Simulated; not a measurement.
# Mo12C: the cost of one run

Program: an electronic-structure code. Level of theory: DFT PBE, scalar-relativistic, plane waves, PAW. These are calculated values, not measurements.

The COD entry's cell or inner coordinates are ideal or old and differ from later refinements, so a difference from it is no clean test against experiment.

## Step 1: The starting structure

It takes space group Im-3m (No. 229, cubic). The conventional cell has a = 3.142 Å, b = 3.142 Å, c = 3.142 Å, α = 90.00°, β = 90.00°, γ = 90.00°. Around Mo (site symmetry m-3m) lie 8 Mo at 2.72 Å.

Coordinates:

```cif
data_structure
_symmetry_space_group_name_H-M 'P 1'
_symmetry_Int_Tables_number 1
_cell_length_a 2.7211
_cell_length_b 2.7211
_cell_length_c 2.7211
_cell_angle_alpha 109.471
_cell_angle_beta 109.471
_cell_angle_gamma 109.471
_cell_volume 15.51
loop_
_atom_site_label
_atom_site_type_symbol
_atom_site_fract_x
_atom_site_fract_y
_atom_site_fract_z
_atom_site_occupancy
Mo1 Mo 0.00000 0.00000 0.00000 1
```

Source of the structure: the Crystallography Open Database.

## Step 7: The grid

Atoms count from 1 in the order of the input.

C is moved over the surface cell; relaxed at each place: the height of the adsorbate's atoms; substrate rigid; the origin of the map has the adsorbate above Mo9.

- position of C13 along the first surface vector, from above Mo9: 6 values from 0.000 to 0.833, periodic
- position of C13 along the second surface vector, from above Mo9: 6 values from 0.000 to 0.833, periodic

Relaxed at each point: the height of the adsorbate's atoms; substrate rigid. Points are written as (first, second).

The two vectors of the plane (Å): (2.737, 0.000, 0.000); (-0.912, 2.580, 0.000).

(The set-up runs are not shown.)

## Step 8: The run at (0/6, 0/6) of the map's two axes

input.yaml

```yaml
crystal:
  lattice:
    - [5.4740909337, 0.0, 0.0]
    - [-1.8246969779, 5.1610224267, 0.0]
    - [0.0, 0.0, 19.8082441241]
  atoms:
    - { symbol: Mo, position: [0.25, 0.25, 0.2019361219] }
    - { symbol: Mo, position: [0.25, 0.75, 0.2019361219] }
    - { symbol: Mo, position: [0.75, 0.25, 0.2019361219] }
    - { symbol: Mo, position: [0.75, 0.75, 0.2019361219] }
    - { symbol: Mo, position: [0.0, 0.0, 0.3106875864] }
    - { symbol: Mo, position: [0.0, 0.5, 0.3106875864] }
    - { symbol: Mo, position: [0.5, 0.0, 0.3106875864] }
    - { symbol: Mo, position: [0.5, 0.5, 0.3106875864] }
    - { symbol: Mo, position: [0.25, 0.25, 0.4194336495] }
    - { symbol: Mo, position: [0.25, 0.75, 0.4194336495] }
    - { symbol: Mo, position: [0.75, 0.25, 0.4194336495] }
    - { symbol: Mo, position: [0.75, 0.75, 0.4194336495] }
    - { symbol: C, position: [0.25, 0.25, 0.5355469196] }
basis:
  ecutwfc: 420
kpoints:
  mp_grid: { grid: [5, 5, 1] }
hamiltonian:
  xc: pbe
  pseudopotentials: { kind: paw, paw: { folder: soft_1 } }
scf:
  occupations: { method: gaussian, width: 0.1 }
output:
  forces: true
  eigenvalues: true
relax:
  adjacent_minimum: "off"
  f_tol: 0.025
  max_steps: 16
  constraints:
    - { sites: [0, 1, 2, 3, 4, 5, 6, 7, 8, 9, 10, 11] }
    - { sites: [12], fix: xy }
efield:
  axis: 3
  dipole_correction: true
  ramp_width: 0.04
```

Started as:

```sh
$ dft run input.yaml --threads 4 --pin off --max-ram 12288MiB --backend cpu --events-out ev --progress --plain --runs-dir out
```

What time and memory should one allow on 4 threads of Intel Xeon Platinum 8259CL at 2.50GHz (Skylake/Cascade Lake), shared host?

About 78 s, with a peak of 1.6 GiB.
